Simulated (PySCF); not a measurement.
**r2SCAN/cc-pVDZ run of Si2H5ClO (SMILES O[SiH]([SiH3])Cl)**

What is the energy change on altering one bond length of Si2H5ClO at r2SCAN/cc-pVDZ? 

The calculation is run with PySCF 2.14.0.

2 further runs of the same task are left out: 2 set aside as unsound or not needed.

## (1) The molecule

Si2H5ClO has 9 atoms, charge 0, and is taken as a singlet. As SMILES, `O[SiH]([SiH3])Cl`. Geometry: relaxed at PBE0-D4/def2-TZVP. This is one conformer, not always the lowest.

Bond lengths: O1–Si2 1.639 Å, Si2–Si3 2.335 Å, Si2–Cl4 2.068 Å, O1–H5 0.959 Å, Si2–H6 1.486 Å, Si3–H7 1.487 Å, Si3–H8 1.485 Å, Si3–H9 1.487 Å. Some angles: O1–Si2–Si3 107.4°, O1–Si2–Cl4 110.6°, Si3–Si2–Cl4 108.6°, O1–Si2–H6 111.0°, Si3–Si2–H6 114.5°, Cl4–Si2–H6 104.7°, Si2–O1–H5 118.4°, Si2–Si3–H7 110.4°, Si2–Si3–H8 109.5°, Si2–Si3–H9 108.6°.

## (2) A single-point energy at r2SCAN/cc-pVDZ

input.py reads:

```python
from pyscf import gto, dft

mol = gto.M(
    atom='''
O        0.516900       0.942100      -1.606400
Si      -0.265600       0.799800      -0.173200
Si       0.351900      -1.250200       0.759300
Cl      -2.313400       0.805800      -0.459000
H        0.374000       1.735000      -2.126800
H       -0.002900       1.975800       0.697100
H        1.819900      -1.291800       0.992500
H       -0.039700      -2.350400      -0.158700
H       -0.352700      -1.412300       2.058200
''',
    spin=0,
    verbose=3,
    max_memory=1860,
    basis='cc-pvdz',
    charge=0,
)

myscf = dft.RKS(mol)
myscf.xc = 'r2scan'
myscf.grids.level = 5
myscf.conv_tol = 1e-10
myscf.kernel()
if not myscf.converged:
    myscf = myscf.newton().run(myscf.mo_coeff, myscf.mo_occ)

e_final = myscf.e_tot
print('E = %.10f Eh' % e_final)
```

The run is started by

```bash
$ OMP_NUM_THREADS=1 python input.py
```

Output:

```text
converged SCF energy = -1117.37501881326
E = -1117.3750188133 Eh
```

Wall time 25 s (1 thread of Intel Xeon 6975P-C (Granite Rapids), shared host); peak memory 0.49 GiB.

## (3) The distorted shape at the same level

input.py reads:

```python
from pyscf import gto, dft

mol = gto.Mole()
mol.atom = [
    ('O', (0.728263, 0.990726, -1.996039)),
    ('Si', (-0.054237, 0.848426, -0.562839)),
    ('Si', (0.563263, -1.201574, 0.369661)),
    ('Cl', (-2.102037, 0.854426, -0.848639)),
    ('H', (0.585363, 1.783626, -2.516439)),
    ('H', (0.208463, 2.024426, 0.307461)),
    ('H', (2.031263, -1.243174, 0.602861)),
    ('H', (0.171663, -2.301774, -0.548339)),
    ('H', (-0.352700, -1.412300, 2.058200)),
]
mol.max_memory = 1860
mol.spin = 0
mol.basis = 'cc-pvdz'
mol.verbose = 3
mol.build()

mf = dft.RKS(mol, xc='r2scan')
mf.conv_tol = 1e-10
mf.grids.level = 5
mf.kernel()
if not mf.converged:
    mf = mf.newton().run(mf.mo_coeff, mf.mo_occ)

e_tot = mf.e_tot
print('E = %.10f Eh' % e_tot)
```

The run is started by

```bash
$ OMP_NUM_THREADS=1 python input.py
```

Output:

```text
converged SCF energy = -1117.34068943075
E = -1117.3406894308 Eh
```

It took 25 s on 1 thread of Intel Xeon 6975P-C (Granite Rapids), shared host; peak memory 0.49 GiB.

## (4) Outcome

At r2SCAN/cc-pVDZ:

```
                                                          quantity           value
                                         first shape: total energy  -1117.37502 Eh
                                        first shape: dipole moment          1.47 D
                                          first shape: HOMO energy        -7.14 eV
                                          first shape: LUMO energy        -0.53 eV
                                        first shape: HOMO–LUMO gap         6.61 eV
                                     distorted shape: total energy  -1117.34069 Eh
                                    distorted shape: dipole moment          1.88 D
                                      distorted shape: HOMO energy        -7.22 eV
                                      distorted shape: LUMO energy        -1.48 eV
                                    distorted shape: HOMO–LUMO gap         5.74 eV
energy change with the Si3–H9 bond stretched from 1.487 to 1.933 Å        0.934 eV
```

With the Si3–H9 bond stretched from 1.487 to 1.933 Å the energy rises by 0.93 eV (90.1 kJ/mol). The first shape isn't relaxed at this level, so the change isn't measured from a minimum. Mulliken charges (first shape) run from -0.35 on O1 to +0.49 on Si2; they depend strongly on the basis.
